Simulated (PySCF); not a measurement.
# From one method to the next for H2IrO2S (quartet), part 2 of 3

PySCF 2.14.0; each run moves one setting of the base script, with the edits that it forces. The steps go on from the part before.

### 3 Active space 3 electrons in 5 orbitals

Variant 1 changes active space: 3 electrons in 4 orbitals → 3 electrons in 5 orbitals.

The input, input.py:

```python
from pyscf import gto, scf, mcscf

mol = gto.M(
    atom='Ir 0.0454 0.081 0; S -0.9895 -1.8163 0; O 1.9409 0.5737 0; O -0.6842 1.8928 0; H 2.5886 -0.1831 0; H 0.0021 2.6201 0',
    basis='lanl2dz',
    ecp={'Ir': 'lanl2dz', 'S': 'lanl2dz'},
    charge=0,
    spin=3,
    verbose=4,
)
mf = scf.ROHF(mol)
mf.level_shift = 0.3
mf = mf.newton()
mf.kernel()
mc = mcscf.CASSCF(mf, 5, 3)
mc.kernel()
mc.analyze()
mf.dip_moment()
print('orbital energies (hartree):', mf.mo_energy[..., max(0, mol.nelec[1]-3):mol.nelec[0]+3].round(4))
```

Started as:

```
OMP_NUM_THREADS=1 python input.py
```

The log of the run:

```text
[... 60 set-up lines left out, the same as in an earlier log ...]
macro= 0  E= -262.294401447814  delta_E= -4.83158  |g|= 1.99927  3 KF 15 JK
macro= 1  E= -263.523469001143  delta_E= -1.22907  |g|= 0.773844  3 KF 15 JK
macro= 2  E= -263.912453100979  delta_E= -0.388984  |g|= 0.478372  3 KF 16 JK
macro= 3  E= -264.141738796743  delta_E= -0.229286  |g|= 0.321287  3 KF 17 JK
macro= 4  E= -264.370630574159  delta_E= -0.228892  |g|= 0.185851  3 KF 18 JK
macro= 5  E= -264.457008515451  delta_E= -0.0863779  |g|= 0.0671964  3 KF 20 JK
macro= 6  E= -264.466974369745  delta_E= -0.00996585  |g|= 0.0218926  3 KF 14 JK
macro= 7  E= -264.468143549672  delta_E= -0.00116918  |g|= 0.00137366  4 KF 16 JK
macro= 8  E= -264.468144030843  delta_E= -4.81171e-07  |g|= 5.18492e-05  2 KF 16 JK
macro= 9  E= -264.468144030845  delta_E= -1.59162e-12  |g|= 1.05923e-05  1 KF 2 JK
Canonicalize SCF orbitals
macro X = 10  E=-264.468144030845  |g|= 1.05923e-05  total 29 KF 160 JK
converged SCF energy = -264.468144030845

******** <class 'pyscf.mcscf.mc1step.CASSCF'> ********
CAS (3e+0e, 5o), ncore = 19, nvir = 28
max_cycle_macro = 50
max_cycle_micro = 4
conv_tol = 1e-07
conv_tol_grad = None
orbital rotation max_stepsize = 0.02
orbital rotation threshold for CI restart = 0.01
augmented hessian ah_max_cycle = 30
augmented hessian ah_conv_tol = 1e-12
augmented hessian ah_linear dependence = 1e-14
augmented hessian ah_level shift = 1e-08
augmented hessian ah_start_tol = 2.5
augmented hessian ah_start_cycle = 3
augmented hessian ah_grad_trust_region = 3
kf_trust_region = 3
kf_interval = 4
ci_response_space = 4
ci_grad_trust_region = 3
with_dep4 0
natorb = False
canonicalization = True
sorting_mo_energy = False
ao2mo_level = 2
internal_rotation = False
******** <class 'pyscf.fci.direct_spin1.FCISolver'> ********
max. cycles = 50
conv_tol = 1e-08
davidson only = False
linear dependence = 1e-12
level shift = 0.001
max iter space = 12
nroots = 1
pspace_size = 400
spin = None
CASCI E = -264.468144033341  S^2 = 3.7500000
Set conv_tol_grad to 0.000316228
macro iter   1 (  1 JK    1 micro), CASSCF E = -264.468144033341  dE =  0.00000000e+00  S^2 = 3.7500000
               |grad[o]|=1.44e-05  |grad[c]|=1.6e-14  |ddm|=7.69e-16  |maxRot[o]|=    0
1-step CASSCF converged in   1 macro (  1 JK   1 micro) steps
CASSCF canonicalization
Density matrix diagonal elements [1.00000000e+00 9.99999995e-01 9.99999991e-01 8.84190928e-09
 4.68809990e-09]
CASSCF energy = -264.468144033341
CASCI E = -264.468144033341  E(CI) = -2.80221066308150  S^2 = 3.7500000
Natural occ [1.00000000e+00 9.99999995e-01 9.99999995e-01 4.68168089e-09
 4.68167876e-09]
Natural orbital (expansion on meta-Lowdin AOs) in CAS space
               #1        #2        #3        #4        #5
0 Ir 5s         -0.00002  -0.00606   0.00297   0.00000  -0.00000
0 Ir 6s         -0.00042  -0.16539   0.08530   0.00000  -0.00000
0 Ir 7s         -0.00020  -0.08388   0.03750   0.00000  -0.00000
0 Ir 5px        -0.00001   0.00330   0.01055   0.00000  -0.00000
0 Ir 5py         0.00000  -0.00572  -0.00586  -0.00000   0.00000
0 Ir 5pz        -0.00095   0.00000  -0.00000  -0.00309  -0.00045
0 Ir 6px         0.00020  -0.00977  -0.11861  -0.00001   0.00001
0 Ir 6py         0.00017   0.12951   0.01726   0.00000  -0.00000
0 Ir 6pz         0.00967  -0.00002   0.00001   0.24755   0.14573
0 Ir 7px        -0.00003   0.00119   0.01483   0.00000  -0.00000
0 Ir 7py         0.00003   0.00719  -0.01164  -0.00000   0.00000
0 Ir 7pz         0.00365  -0.00001  -0.00000   0.72051   0.60529
0 Ir 5dxy        0.00118   0.85539   0.09606   0.00002  -0.00002
0 Ir 5dyz       -0.42970   0.00067  -0.00083   0.37612  -0.34329
0 Ir 5dz^2       0.00022   0.10091  -0.03354   0.00000  -0.00000
0 Ir 5dxz        0.84455  -0.00134   0.00155   0.18838  -0.17992
0 Ir 5dx2-y2    -0.00170  -0.12398   0.80766   0.00004  -0.00004
0 Ir 6dxy        0.00010   0.10210   0.03256   0.00000  -0.00000
0 Ir 6dyz       -0.05713   0.00009  -0.00011   0.02650  -0.02356
0 Ir 6dz^2       0.00004   0.02392  -0.00312   0.00000  -0.00000
0 Ir 6dxz        0.11199  -0.00018   0.00021   0.01800  -0.00364
0 Ir 6dx2-y2    -0.00021  -0.02529   0.09064   0.00000  -0.00000
1 S 3s          -0.00011  -0.04458   0.01890   0.00000  -0.00000
1 S 4s          -0.00004  -0.01824   0.00574  -0.00000   0.00000
1 S 3px         -0.00047   0.00922   0.26135   0.00002  -0.00002
1 S 3py         -0.00033  -0.24755  -0.03058  -0.00001   0.00001
1 S 3pz          0.00440  -0.00003  -0.00005   0.36830  -0.60921
1 S 4px         -0.00027  -0.01753   0.12853   0.00001  -0.00001
1 S 4py         -0.00024  -0.15193  -0.00016  -0.00000   0.00000
1 S 4pz          0.00322  -0.00002  -0.00002   0.24046  -0.28130
2 O 1s          -0.00000  -0.00012   0.00023   0.00000  -0.00000
2 O 2s           0.00008  -0.04929  -0.08429  -0.00001   0.00001
2 O 3s           0.00004  -0.00861  -0.02631  -0.00000   0.00000
2 O 2px         -0.00059  -0.02315   0.29915   0.00002  -0.00002
2 O 2py         -0.00051  -0.13587   0.16116   0.00001  -0.00001
2 O 2pz         -0.20109   0.00032  -0.00036  -0.14178   0.05771
2 O 3px         -0.00013  -0.01202   0.06126   0.00000  -0.00000
2 O 3py         -0.00002   0.02327   0.02864   0.00000  -0.00000
2 O 3pz         -0.00587   0.00001  -0.00001   0.03781   0.03965
3 O 1s           0.00000  -0.00010  -0.00019  -0.00000   0.00000
3 O 2s           0.00013   0.11476   0.02815   0.00000  -0.00000
3 O 3s           0.00004   0.03515   0.01100   0.00000  -0.00000
3 O 2px         -0.00033   0.01841   0.19566   0.00001  -0.00001
3 O 2py          0.00008  -0.20062  -0.21437  -0.00002   0.00002
3 O 2pz          0.21347  -0.00033   0.00041  -0.15941   0.06993
3 O 3px          0.00006   0.03529  -0.00041   0.00000  -0.00000
3 O 3py          0.00007  -0.02929  -0.06226  -0.00000   0.00000
3 O 3pz          0.00980  -0.00002   0.00002   0.03444   0.03919
4 H 1s           0.00003   0.05652   0.03129   0.00000  -0.00000
4 H 2s          -0.00004  -0.03097  -0.00670  -0.00000   0.00000
5 H 1s          -0.00019  -0.09468   0.02046  -0.00000   0.00000
5 H 2s           0.00004   0.01590  -0.00583  -0.00000   0.00000
<mo_coeff-mcscf|mo_coeff-hf>  1      1        1.00000000
<mo_coeff-mcscf|mo_coeff-hf>  2      2        1.00000000
<mo_coeff-mcscf|mo_coeff-hf>  3      3        1.00000000
<mo_coeff-mcscf|mo_coeff-hf>  4      4        1.00000000
<mo_coeff-mcscf|mo_coeff-hf>  5      5        1.00000000
<mo_coeff-mcscf|mo_coeff-hf>  6      6        1.00000000
<mo_coeff-mcscf|mo_coeff-hf>  7      7        1.00000000
<mo_coeff-mcscf|mo_coeff-hf>  8      8        1.00000000
<mo_coeff-mcscf|mo_coeff-hf>  9      9        1.00000000
<mo_coeff-mcscf|mo_coeff-hf>  10     10       1.00000000
<mo_coeff-mcscf|mo_coeff-hf>  11     11       1.00000000
<mo_coeff-mcscf|mo_coeff-hf>  12     12       1.00000000
<mo_coeff-mcscf|mo_coeff-hf>  13     13       1.00000000
<mo_coeff-mcscf|mo_coeff-hf>  14     14       1.00000000
<mo_coeff-mcscf|mo_coeff-hf>  15     15       1.00000000
<mo_coeff-mcscf|mo_coeff-hf>  16     16       1.00000000
<mo_coeff-mcscf|mo_coeff-hf>  17     17       1.00000000
<mo_coeff-mcscf|mo_coeff-hf>  18     18       1.00000000
<mo_coeff-mcscf|mo_coeff-hf>  19     19       1.00000000
<mo_coeff-mcscf|mo_coeff-hf>  20     20       1.00000000
<mo_coeff-mcscf|mo_coeff-hf>  21     21       1.00000000
<mo_coeff-mcscf|mo_coeff-hf>  22     22       1.00000000
<mo_coeff-mcscf|mo_coeff-hf>  23     23       1.00000000
<mo_coeff-mcscf|mo_coeff-hf>  24     24       1.00000000
<mo_coeff-mcscf|mo_coeff-hf>  25     25       1.00000000
<mo_coeff-mcscf|mo_coeff-hf>  26     26       1.00000000
<mo_coeff-mcscf|mo_coeff-hf>  27     27       1.00000000
<mo_coeff-mcscf|mo_coeff-hf>  28     28       1.00000000
<mo_coeff-mcscf|mo_coeff-hf>  29     29       1.00000000
<mo_coeff-mcscf|mo_coeff-hf>  30     30       1.00000000
<mo_coeff-mcscf|mo_coeff-hf>  31     31       1.00000000
<mo_coeff-mcscf|mo_coeff-hf>  32     32       1.00000000
<mo_coeff-mcscf|mo_coeff-hf>  33     33       1.00000000
<mo_coeff-mcscf|mo_coeff-hf>  34     34       1.00000000
<mo_coeff-mcscf|mo_coeff-hf>  35     35       1.00000000
<mo_coeff-mcscf|mo_coeff-hf>  36     36       1.00000000
<mo_coeff-mcscf|mo_coeff-hf>  37     37       1.00000000
<mo_coeff-mcscf|mo_coeff-hf>  38     38       1.00000000
<mo_coeff-mcscf|mo_coeff-hf>  39     39       1.00000000
<mo_coeff-mcscf|mo_coeff-hf>  40     40       1.00000000
<mo_coeff-mcscf|mo_coeff-hf>  41     41       1.00000000
<mo_coeff-mcscf|mo_coeff-hf>  42     42       1.00000000
<mo_coeff-mcscf|mo_coeff-hf>  43     43       1.00000000
<mo_coeff-mcscf|mo_coeff-hf>  44     44       1.00000000
<mo_coeff-mcscf|mo_coeff-hf>  45     45       1.00000000
<mo_coeff-mcscf|mo_coeff-hf>  46     46       1.00000000
<mo_coeff-mcscf|mo_coeff-hf>  47     47       1.00000000
<mo_coeff-mcscf|mo_coeff-hf>  48     48       1.00000000
<mo_coeff-mcscf|mo_coeff-hf>  49     49       1.00000000
<mo_coeff-mcscf|mo_coeff-hf>  50     50       1.00000000
<mo_coeff-mcscf|mo_coeff-hf>  51     51       1.00000000
<mo_coeff-mcscf|mo_coeff-hf>  52     52       1.00000000
** Largest CI components **
  [alpha occ-orbitals] [beta occ-orbitals]            CI coefficient
  [0 1 2]              []                              0.999999995576
 ** Mulliken pop on meta-lowdin orthogonal AOs  **
 ** Mulliken pop  **
pop of  0 Ir 5s           1.99988
pop of  0 Ir 6s           0.61730
pop of  0 Ir 7s           0.07145
pop of  0 Ir 5px          1.99975
pop of  0 Ir 5py          1.99977
pop of  0 Ir 5pz          1.99994
pop of  0 Ir 6px          0.05502
pop of  0 Ir 6py          0.06410
pop of  0 Ir 6pz          0.08325
pop of  0 Ir 7px          0.01812
pop of  0 Ir 7py          0.01717
pop of  0 Ir 7pz          0.01968
pop of  0 Ir 5dxy         1.15616
pop of  0 Ir 5dyz         1.21096
pop of  0 Ir 5dz^2        1.79766
pop of  0 Ir 5dxz         1.10015
pop of  0 Ir 5dx2-y2      1.25124
pop of  0 Ir 6dxy         0.03917
pop of  0 Ir 6dyz         0.08705
pop of  0 Ir 6dz^2        0.06523
pop of  0 Ir 6dxz         0.04196
pop of  0 Ir 6dx2-y2      0.05178
pop of  1 S 3s            1.82785
pop of  1 S 4s            0.07980
pop of  1 S 3px           1.51130
pop of  1 S 3py           1.41492
pop of  1 S 3pz           0.55405
pop of  1 S 4px           0.26819
pop of  1 S 4py           0.22148
pop of  1 S 4pz           0.11339
pop of  2 O 1s            2.00000
pop of  2 O 2s            1.78993
pop of  2 O 3s            0.00585
pop of  2 O 2px           1.59495
pop of  2 O 2py           1.65073
pop of  2 O 2pz           1.89403
pop of  2 O 3px           0.01241
pop of  2 O 3py           0.00691
pop of  2 O 3pz           0.01082
pop of  3 O 1s            2.00000
pop of  3 O 2s            1.78764
pop of  3 O 3s            0.00579
pop of  3 O 2px           1.70811
pop of  3 O 2py           1.55954
pop of  3 O 2pz           1.87332
pop of  3 O 3px           0.00728
pop of  3 O 3py           0.01125
pop of  3 O 3pz           0.01139
pop of  4 H 1s            0.65467
pop of  4 H 2s            0.01767
pop of  5 H 1s            0.64291
pop of  5 H 2s            0.01702
 ** Mulliken atomic charges  **
charge of    0Ir =      1.25319
charge of    1S =      0.00903
charge of    2O =     -0.96563
charge of    3O =     -0.96432
charge of    4H =      0.32766
charge of    5H =      0.34007
Mulliken spin population analysis on meta-Lowdin AOs:
 ** Mulliken pop on meta-lowdin orthogonal AOs  **
 ** Mulliken pop  **
pop of  0 Ir 5s           0.00005
pop of  0 Ir 6s           0.03463
pop of  0 Ir 7s           0.00844
pop of  0 Ir 5px          0.00012
pop of  0 Ir 5py          0.00007
pop of  0 Ir 5pz          0.00000
pop of  0 Ir 6px          0.01416
pop of  0 Ir 6py          0.01707
pop of  0 Ir 6pz          0.00009
pop of  0 Ir 7px          0.00022
pop of  0 Ir 7py          0.00019
pop of  0 Ir 7pz          0.00001
pop of  0 Ir 5dxy         0.74092
pop of  0 Ir 5dyz         0.18464
pop of  0 Ir 5dz^2        0.01131
pop of  0 Ir 5dxz         0.71328
pop of  0 Ir 5dx2-y2      0.66769
pop of  0 Ir 6dxy         0.01148
pop of  0 Ir 6dyz         0.00326
pop of  0 Ir 6dz^2        0.00058
pop of  0 Ir 6dxz         0.01254
pop of  0 Ir 6dx2-y2      0.00886
pop of  1 S 3s            0.00234
pop of  1 S 4s            0.00037
pop of  1 S 3px           0.06839
pop of  1 S 3py           0.06221
pop of  1 S 3pz           0.00002
pop of  1 S 4px           0.01683
pop of  1 S 4py           0.02308
pop of  1 S 4pz           0.00001
pop of  2 O 1s            0.00000
pop of  2 O 2s            0.00953
pop of  2 O 3s            0.00077
pop of  2 O 2px           0.09003
pop of  2 O 2py           0.04443
pop of  2 O 2pz           0.04044
pop of  2 O 3px           0.00390
pop of  2 O 3py           0.00136
pop of  2 O 3pz           0.00003
pop of  3 O 1s            0.00000
pop of  3 O 2s            0.01396
pop of  3 O 3s            0.00136
pop of  3 O 2px           0.03862
pop of  3 O 2py           0.08620
pop of  3 O 2pz           0.04557
pop of  3 O 3px           0.00125
pop of  3 O 3py           0.00473
pop of  3 O 3pz           0.00010
pop of  4 H 1s            0.00417
pop of  4 H 2s            0.00100
pop of  5 H 1s            0.00938
pop of  5 H 2s            0.00029
 ** Mulliken atomic charges  **
charge of    0Ir =     14.57038
charge of    1S =      5.82675
charge of    2O =      7.80951
charge of    3O =      7.80821
charge of    4H =      0.99482
charge of    5H =      0.99033
spop of 0 Ir 5s         0.00005
spop of 0 Ir 6s         0.03463
spop of 0 Ir 7s         0.00844
spop of 0 Ir 5px        0.00012
spop of 0 Ir 5py        0.00007
spop of 0 Ir 5pz        0.00000
spop of 0 Ir 6px        0.01416
spop of 0 Ir 6py        0.01707
spop of 0 Ir 6pz        0.00009
spop of 0 Ir 7px        0.00022
spop of 0 Ir 7py        0.00019
spop of 0 Ir 7pz        0.00001
spop of 0 Ir 5dxy       0.74092
spop of 0 Ir 5dyz       0.18464
spop of 0 Ir 5dz^2      0.01131
spop of 0 Ir 5dxz       0.71328
spop of 0 Ir 5dx2-y2    0.66769
spop of 0 Ir 6dxy       0.01148
spop of 0 Ir 6dyz       0.00326
spop of 0 Ir 6dz^2      0.00058
spop of 0 Ir 6dxz       0.01254
spop of 0 Ir 6dx2-y2    0.00886
spop of 1 S 3s          0.00234
spop of 1 S 4s          0.00037
spop of 1 S 3px         0.06839
spop of 1 S 3py         0.06221
spop of 1 S 3pz         0.00002
spop of 1 S 4px         0.01683
spop of 1 S 4py         0.02308
spop of 1 S 4pz         0.00001
spop of 2 O 1s          0.00000
spop of 2 O 2s          0.00953
spop of 2 O 3s          0.00077
spop of 2 O 2px         0.09003
spop of 2 O 2py         0.04443
spop of 2 O 2pz         0.04044
spop of 2 O 3px         0.00390
spop of 2 O 3py         0.00136
spop of 2 O 3pz         0.00003
spop of 3 O 1s          0.00000
spop of 3 O 2s          0.01396
spop of 3 O 3s          0.00136
spop of 3 O 2px         0.03862
spop of 3 O 2py         0.08620
spop of 3 O 2pz         0.04557
spop of 3 O 3px         0.00125
spop of 3 O 3py         0.00473
spop of 3 O 3pz         0.00010
spop of 4 H 1s          0.00417
spop of 4 H 2s          0.00100
spop of 5 H 1s          0.00938
spop of 5 H 2s          0.00029
Mulliken atomic spins:
spin of  0Ir =      2.42962
spin of  1S =      0.17325
spin of  2O =      0.19049
spin of  3O =      0.19179
spin of  4H =      0.00518
spin of  5H =      0.00967
Dipole moment(X, Y, Z, Debye):  1.27364, -2.89390,  0.00000
orbital energies (hartree): [-0.4821 -0.4585 -0.4441 -0.262  -0.2453 -0.1833 -0.0997  0.0706  0.0775]
```

It took 4.9 s on 1 thread of Arm Neoverse N1, shared host.

Outcome: E(SCF) = -264.468144 Eh (no change), 10 macro-iterations, E(CAS) − E(SCF) = 0.00000 Eh, μ = 3.16 D (of the SCF density).

Natural occupations of the active orbitals: 1.00, 1.00, 1.00, 0.00, 0.00. All lie within 0.1 of a whole number.

(Part 2 of 3 ends here.)
